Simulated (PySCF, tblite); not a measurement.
# C₄H₇Se radical: geometry, infrared bands and EPR parameters

Wanted: the infrared bands and EPR parameters of C₄H₇Se radical (`[CH2][C@H]([SeH])C=C`), by calculation.

Programs: tblite 0.8.0 and PySCF 2.14.0, with density-fitted response routines of our own. Each step states its level of theory. These are calculated values for one molecule in the gas phase, unless marked as measured. Atoms are numbered from 0 throughout.

## 1. The molecule as given

12 atoms, charge 0, multiplicity 2; geometry from: force field or distance geometry start.

Bonds of the start (Å): C0–C1 1.52, C1–Se2 1.94, C1–C3 1.51, C3–C4 1.35, C0–H5 1.10, C0–H6 1.12, C1–H7 1.13, Se2–H8 1.53, C3–H9 1.07, C4–H10 1.09, C4–H11 1.08.

## 2. Relaxing the molecule with GFN2-xTB

Job settings and geometry (Å):

```
{"job": {"kind": "relax", "xc": "GFN2-xTB", "basis": "xTB"}, "charge": 0, "multiplicity": 2}
C     -1.488500    -0.711600    -0.416400
C     -0.549300     0.356100     0.114500
Se    -1.139000     2.105200    -0.467800
C      0.856800     0.107800    -0.372400
C      1.593600    -0.908500     0.121900
H     -1.212700    -1.718900    -0.056600
H     -2.534500    -0.494100    -0.085800
H     -0.558200     0.344300     1.240100
H     -0.060800     2.799800     0.372000
H      1.294900     0.763600    -1.096700
H      2.604400    -1.058900    -0.247000
H      1.194500    -1.585500     0.868100
```

Launch:

```bash
OMP_NUM_THREADS=1 python probes_run.py task.json out
```

This one command runs all jobs of the session in turn.

What it wrote:

```text
step      E/eV     max force
  0    -412.34587    2.611
  1    -412.52715    1.788
  2    -412.65635    0.769
  3    -412.69162    0.617
  4    -412.72175    0.443
  5    -412.74068    0.516
  6    -412.75765    0.464
  7    -412.77276    0.437
  8    -412.79048    0.425
  9    -412.80830    0.417
 10    -412.82578    0.382
 11    -412.83926    0.246
 12    -412.84851    0.280
 13    -412.86050    0.335
 14    -412.87354    0.597
 15    -412.89608    0.616
 16    -412.92014    0.472
 17    -412.96879    0.790
 18    -412.99553    0.840
 19    -413.05379    0.899
 20    -413.13317    1.604
 21    -413.19828    0.705
 22    -413.23699    0.655
 23    -413.32051    0.813
 24    -413.36667    1.075
 25    -413.39997    0.418
 26    -413.41303    0.336
 27    -413.42856    0.358
 28    -413.44460    0.381
 29    -413.45835    0.363
 30    -413.46954    0.320
 31    -413.48098    0.327
 32    -413.49187    0.291
 33    -413.49911    0.234
 34    -413.50332    0.151
 35    -413.50662    0.148
 36    -413.50967    0.164
 37    -413.51224    0.142
 38    -413.51371    0.100
 39    -413.51449    0.091
 40    -413.51526    0.102
 41    -413.51610    0.102
 42    -413.51686    0.079
 43    -413.51756    0.079
 44    -413.51828    0.077
 45    -413.51899    0.081
 46    -413.51962    0.080
 47    -413.52019    0.069
 48    -413.52076    0.060
 49    -413.52134    0.058
 50    -413.52176    0.040
 51    -413.52195    0.028
 52    -413.52204    0.025
 53    -413.52213    0.025
 54    -413.52229    0.035
 55    -413.52249    0.038
 56    -413.52264    0.031
 57    -413.52273    0.026
 58    -413.52282    0.025
 59    -413.52297    0.037
 60    -413.52321    0.048
 61    -413.52352    0.052
 62    -413.52386    0.053
 63    -413.52421    0.050
 64    -413.52464    0.058
 65    -413.52517    0.060
 66    -413.52562    0.044
 67    -413.52587    0.027
 68    -413.52597    0.021
 69    -413.52602    0.021
 70    -413.52609    0.025
 71    -413.52622    0.029
 72    -413.52677    0.079
 73    -413.52762    0.120
 74    -413.52864    0.118
 75    -413.52990    0.103
 76    -413.53167    0.089
 77    -413.53426    0.115
 78    -413.53598    0.160
 79    -413.53393    0.438
 80    -413.53870    0.166
 81    -413.54021    0.105
 82    -413.54359    0.270
 83    -413.54615    0.328
 84    -413.55238    0.265
 85    -413.56279    0.282
 86    -413.56658    0.534
 87    -413.57448    0.542
 88    -413.58673    0.314
 89    -413.59099    0.410
 90    -413.60039    0.239
 91    -413.61019    0.258
 92    -413.62314    0.453
 93    -413.63252    0.301
 94    -413.63496    0.379
 95    -413.63581    0.535
 96    -413.63999    0.563
 97    -413.64754    0.283
 98    -413.65127    0.177
 99    -413.65454    0.236
100    -413.65673    0.233
101    -413.65775    0.084
102    -413.65822    0.090
103    -413.65898    0.079
104    -413.65928    0.067
105    -413.65963    0.082
106    -413.66059    0.107
107    -413.66134    0.122
108    -413.66212    0.090
109    -413.66251    0.075
110    -413.66270    0.040
111    -413.66283    0.035
112    -413.66296    0.028
113    -413.66314    0.029
114    -413.66326    0.023
115    -413.66332    0.014
116    -413.66333    0.016
117    -413.66336    0.017
118    -413.66340    0.017
119    -413.66348    0.027
120    -413.66361    0.031
121    -413.66381    0.041
122    -413.66407    0.066
123    -413.66447    0.091
124    -413.66523    0.124
125    -413.66678    0.176
126    -413.66773    0.274
127    -413.66990    0.376
128    -413.65294    0.667
129    -413.67497    0.114
130    -413.67219    0.535
131    -413.67871    0.107
132    -413.68130    0.136
133    -413.68651    0.405
134    -413.69285    0.427
135    -413.70630    0.413
136    -413.71815    0.438
137    -413.72493    0.502
138    -413.73690    0.516
139    -413.74525    0.563
140    -413.73320    0.996
141    -413.76874    0.268
142    -413.77271    0.557
143    -413.78678    0.282
144    -413.80545    0.604
145    -413.77381    0.946
146    -413.80890    0.957
147    -413.80437    0.849
148    -413.84652    0.273
149    -413.85553    0.375
150    -413.86420    0.330
151    -413.87332    0.348
152    -413.87652    0.222
153    -413.87938    0.187
154    -413.88171    0.208
155    -413.88482    0.178
156    -413.88882    0.173
157    -413.89219    0.177
158    -413.89411    0.166
159    -413.89652    0.125
160    -413.89975    0.190
161    -413.90222    0.121
162    -413.90444    0.135
163    -413.90625    0.110
164    -413.90753    0.085
165    -413.90835    0.084
166    -413.90893    0.062
167    -413.90934    0.065
168    -413.90965    0.060
169    -413.90998    0.058
170    -413.91046    0.075
171    -413.91105    0.073
172    -413.91204    0.074
173    -413.91380    0.109
174    -413.91655    0.155
175    -413.92008    0.146
176    -413.92513    0.166
177    -413.92576    0.160
178    -413.92755    0.117
179    -413.92864    0.084
180    -413.92915    0.045
181    -413.92971    0.046
182    -413.92995    0.039
183    -413.93026    0.034
184    -413.93039    0.026
185    -413.93054    0.031
186    -413.93066    0.031
187    -413.93076    0.041
188    -413.93087    0.033
189    -413.93109    0.042
190    -413.93157    0.069
191    -413.93252    0.102
192    -413.93385    0.106
193    -413.93553    0.159
194    -413.93386    0.291
195    -413.93779    0.105
196    -413.93838    0.088
197    -413.93899    0.033
198    -413.93909    0.028
199    -413.93924    0.015
200    -413.93928    0.010
201    -413.93930    0.007
```

Along the way: (not every step is listed)

```csv
step,energy from step 0 (eV),largest force (eV/Å)
0,0.0000,2.6107
1,-0.1813,1.7884
2,-0.3105,0.7690
3,-0.3458,0.6173
4,-0.3759,0.4427
5,-0.3948,0.5165
6,-0.4118,0.4644
7,-0.4269,0.4374
8,-0.4446,0.4248
26,-1.0672,0.3359
44,-1.1724,0.0767
62,-1.1780,0.0527
80,-1.1928,0.1655
98,-1.3054,0.1767
116,-1.3175,0.0162
134,-1.3470,0.4267
152,-1.5307,0.2221
170,-1.5646,0.0746
188,-1.5850,0.0330
196,-1.5925,0.0879
197,-1.5931,0.0332
198,-1.5932,0.0277
199,-1.5934,0.0146
200,-1.5934,0.0103
201,-1.5934,0.0071
```

Distances of close pairs at the start and the end, largest changes first:

```csv
bond,before (Å),after (Å),change (Å)
C1–Se2,1.936,2.921,+0.985
C0–Se2,2.839,2.077,-0.762
C1–C3,1.509,1.396,-0.113
Se2–H8,1.533,1.445,-0.088
C0–C1,1.518,1.444,-0.074
C1–H7,1.126,1.081,-0.045
C0–H6,1.118,1.087,-0.031
C0–H5,1.105,1.088,-0.017
```

The next job starts from the end point, and lists it.

## 3. Vibrational analysis with GFN2-xTB

Job settings and geometry (Å):

```
{"job": {"kind": "ir", "xc": "GFN2-xTB", "basis": "xTB"}, "charge": 0, "multiplicity": 2}
C     -1.279658    -0.052377    -0.098690
C     -0.214830     0.152509     0.855289
Se    -1.212573     1.382572    -1.599017
C      1.094872    -0.302197     0.695164
C      1.583005    -0.963422    -0.387250
H     -1.196701    -0.968715    -0.678623
H     -2.277192     0.060227     0.318114
H     -0.441376     0.752893     1.724695
H     -1.414843     2.484168    -0.686610
H      1.774942    -0.093659     1.511883
H      2.610990    -1.273621    -0.432935
H      0.974562    -1.179062    -1.248047
```

What it wrote:

```text
mode    cm-1     km/mol
  1      55.2      0.33
  2     142.8     16.82
  3     150.1      1.01
  4     265.1      4.07
  5     305.8      5.24
  6     392.2      3.21
  7     530.8      0.56
  8     550.4      1.97
  9     636.5     12.91
 10     731.4     12.49
 11     809.4     13.39
 12     854.5     15.13
 13     962.3      8.38
 14     980.3      4.97
 15    1028.9      3.06
 16    1103.1     26.02
 17    1115.1      2.20
 18    1210.3      0.93
 19    1290.9      0.36
 20    1361.9      0.43
 21    1416.7      0.79
 22    1435.5      0.84
 23    1518.1      0.93
 24    2062.3    389.34
 25    2995.0      6.47
 26    3004.9      6.83
 27    3051.0     25.31
 28    3076.2     29.44
 29    3115.7     16.77
 30    3149.2     31.76
```

Which atoms move in the most intense modes:

```csv
cm⁻¹,km/mol,atoms
143,16.8,H8 77 %
854,15.1,"H6 29 %, C0 25 %, H5 20 %"
1103,26.0,"H6 45 %, H5 34 %"
2062,389.3,H8 99 %
3051,25.3,H9 87 %
3076,29.4,H7 87 %
3116,16.8,"H11 69 %, H10 26 %"
3149,31.8,"H10 66 %, H11 23 %"
```

The optimised geometry no longer has the bonds of the starting formula, so what follows describes that rearranged structure.

## 4. g tensor and hyperfine couplings: B3LYP/def2-TZVP-core+pcH-1

Settings changed since step 3:

```diff
@@ -1,2 +1,2 @@
-{"job": {"kind": "ir", "xc": "GFN2-xTB", "basis": "xTB"}, "charge": 0, "multiplicity": 2}
+{"job": {"kind": "epr", "basis": "pcH-1"}, "charge": 0, "multiplicity": 2}
 C     -1.279658    -0.052377    -0.098690
```

Method: UKS B3LYP, def2-TZVP-core on Se, pcH-1 on C H, non-relativistic, mean-field spin-orbit, GIAO.

What it wrote:

```text
UKS, coarse grid
  cycle   1  E = -2558.13419813  |g| = 1.46e+00
  cycle   2  E = -2558.13090942  |g| = 5.87e-01
  cycle   3  E = -2558.15564054  |g| = 3.47e-01
  cycle   4  E = -2558.19398951  |g| = 6.72e-02
  cycle   5  E = -2558.19680293  |g| = 1.33e-02
  cycle   6  E = -2558.19690676  |g| = 7.16e-03
  cycle   7  E = -2558.19694863  |g| = 2.19e-03
  cycle   8  E = -2558.19695732  |g| = 1.58e-03
  cycle   9  E = -2558.19695693  |g| = 4.98e-04
UKS, final grid
  cycle   1  E = -2558.19695259  |g| = 5.97e-04
  cycle   2  E = -2558.19695211  |g| = 1.11e-03
  cycle   3  E = -2558.19695280  |g| = 5.72e-05
  cycle   4  E = -2558.19695281  |g| = 3.31e-05
  cycle   5  E = -2558.19695281  |g| = 1.50e-05
E = -2558.19695281 Eh   <S^2> = 0.7753 (exact 0.7500)
g shifts (ppm)      1          2          3
  rmc          -159       -159       -159
  gc             43          1         48
  oz_so       -6034       -114      25486
  total       -6141       -272      25384
hyperfine (MHz)  atom isotope    a_iso     a_fc   dipolar eigenvalues
    0   13C     -22.38     -22.25     -6.47      1.88      4.58
    1   13C      56.09      55.95    -52.24    -50.16    102.41
    2  77Se      17.82      15.95    -77.99    -72.28    150.26
    3   13C     -44.23     -44.25    -27.34     10.75     16.59
    4   13C      46.61      46.74    -44.18    -42.43     86.61
    5    1H      25.11      25.17     -2.88     -2.12      4.99
    6    1H      14.78      14.85     -3.20     -2.22      5.42
    7    1H     -41.56     -41.62    -24.73     -0.52     25.25
    8    1H      -2.36      -2.69     -4.09     -0.10      4.19
    9    1H      11.66      11.66     -4.76     -1.70      6.47
   10    1H     -36.05     -36.04    -21.53     -0.43     21.96
   11    1H     -34.60     -34.64    -18.49     -1.06     19.55
```

Run time: 57 s. Hardware: 1 thread of AMD EPYC 9R45, shared host; peak memory 0.99 GiB.

Principal g values 1.99618, 2.00205, 2.02770; g(iso) = 2.00864, against 2.00232 for a free electron.

Hyperfine couplings, nucleus by nucleus at this fixed geometry (no averaging over rotations):

```csv
nuclei,isotope,a(iso) (MHz),"a(iso) (G, at g = 2.0023)",largest dipolar term (MHz)
C1,13C,56.1,20.0,102.4
C4,13C,46.6,16.6,86.6
C3,13C,-44.2,-15.8,-27.3
H7,1H,-41.6,-14.8,25.2
H10,1H,-36.1,-12.9,22.0
H11,1H,-34.6,-12.3,19.6
H5,1H,25.1,9.0,5.0
C0,13C,-22.4,-8.0,-6.5
Se2,77Se,17.8,6.4,150.3
H6,1H,14.8,5.3,5.4
H9,1H,11.7,4.2,6.5
H8,1H,-2.4,-0.8,4.2
```

Mulliken spin populations:

```csv
atom,value (e)
C0,-0.08
C1,0.65
Se2,0.15
C3,-0.25
C4,0.59
H5,0.01
H6,0.01
H7,-0.03
H8,0.00
H9,0.01
H10,-0.03
H11,-0.02
```

Orbitals, density, ELF and potential are computed afterwards from the orbital file.

ELF in a plane through or near 6 of the atoms.

Ten even steps from '0' (0.00) to '9' (1.00):
```
0000000000000000000000000000
0000000000000000000000000000
0000000000000000000000000000
0000000011000068730000000000
0000000388400399982000000000
0000003899910599992000000000
0000002899941499970000000000
0000000499956568720000000000
0000000025237726621000000000
0000255448646667753100000000
0001899963762135676322110000
0002999957341014687566531000
0000799868998002355788862000
0000144239999001246899862000
0000000028997000136888851000
0000000005862000024677620000
0000000000100000002343200000
0000000000000000000000000000
0000000000000000000000000000
0000000000000000000000000000
```
The map spans 10.9 Å across and 8.9 Å up, centred on the molecule. Atoms in the plane (x, y in Å): C3 (-1.2, 0.6), C4 (-1.8, -0.6), H7 (0.6, 1.8), H9 (-1.7, 1.5), H10 (-2.8, -0.6), H11 (-1.3, -1.5).

log10 of the density (e/Å³) in the same plane.

Values, 10 rows by 14 columns:
```
-4.0 -4.0 -4.0 -4.0 -4.0 -4.0 -4.0 -4.0 -4.0 -4.0 -4.0 -4.0 -4.0 -4.0
-4.0 -4.0 -4.0 -4.0 -3.6 -3.5 -3.4 -2.9 -3.0 -3.6 -4.0 -4.0 -4.0 -4.0
-4.0 -4.0 -4.0 -2.7 -1.8 -1.6 -1.9 -1.1 -1.2 -2.3 -3.7 -4.0 -4.0 -4.0
-4.0 -4.0 -3.4 -1.9 -0.6 -0.2 -0.7  0.0 -0.2 -1.7 -2.8 -3.5 -4.0 -4.0
-4.0 -3.6 -2.6 -1.6 -0.6  1.0  0.3  0.3 -0.3 -1.1 -1.7 -2.4 -3.2 -4.0
-4.0 -3.0 -1.7 -0.4  0.1  0.3 -0.5 -0.5 -0.1 -0.3 -1.0 -1.6 -2.6 -3.6
-4.0 -3.1 -1.8 -0.7 -0.2  0.2 -0.7 -1.3 -0.6 -0.2 -0.5 -1.3 -2.3 -3.3
-4.0 -3.9 -2.9 -2.1 -1.5 -0.8 -1.3 -1.9 -1.3 -0.8 -1.0 -1.6 -2.6 -3.5
-4.0 -4.0 -4.0 -3.4 -2.8 -2.4 -2.7 -2.9 -2.4 -1.9 -2.0 -2.4 -3.2 -4.0
-4.0 -4.0 -4.0 -4.0 -4.0 -4.0 -4.0 -4.0 -3.7 -3.4 -3.4 -3.7 -4.0 -4.0
```
The map spans 10.9 Å across and 8.9 Å up, centred on the molecule. Atoms in the plane (x, y in Å): C3 (-1.2, 0.6), C4 (-1.8, -0.6), H7 (0.6, 1.8), H9 (-1.7, 1.5), H10 (-2.8, -0.6), H11 (-1.3, -1.5).

On the surface of density 0.002 e/bohr³ the electrostatic potential runs from -1.06 V near Se2 to 1.02 V near H5.

The spin density lies nearest to C1, C4 about 30 % each; Se2 10 %; C3 9 % (beta excess).

## 5. What came out

```
                                                                  quantity                  value
                                 strongest single infrared mode (GFN2-xTB)  2062 cm⁻¹, 389 km/mol
                                              zero-point energy (GFN2-xTB)          56.2 kcal/mol
                                                            g(iso) (B3LYP)                2.00864
                                                                      ⟨S²⟩     0.775 (exact 0.75)
                                                            largest a(iso)    13C on C1, 56.1 MHz
potential on the surface of density 0.002 e/bohr³, 1st and 99th percentile     -1.06 V and 1.02 V
```

In words: Relaxing lowered the energy by 1.593 eV in 201 steps; the close pair that moved most is C1–Se2, from 1.936 to 2.921 Å. The frame itself reshapes: C1···Se2 goes from 1.94 to 2.92 Å, C0···Se2 goes from 2.84 to 2.08 Å. All 30 modes are real, so the xTB geometry is a minimum. The strongest single mode, at 2062 cm⁻¹, moves mainly H8. Unscaled tight-binding wavenumbers are off by several per cent, some by more. Its intensities can rank the bands wrongly. The structure rearranged or came apart on optimisation; the results belong to the end geometry, not to the formula as drawn. The largest spin populations lie on C1 (0.65 e), C4 (0.59 e). The isotropic g lies 6.3 ppt above the free-electron value. The hyperfine terms hold no scalar relativity, which the heavier nuclei need. These values are for one conformer; the search (at its own cheap level) found 2 more, at 0.00, 0.23 kcal/mol (those within 0.05 may be mirror or relabelled copies), and measured spectra average over such forms.
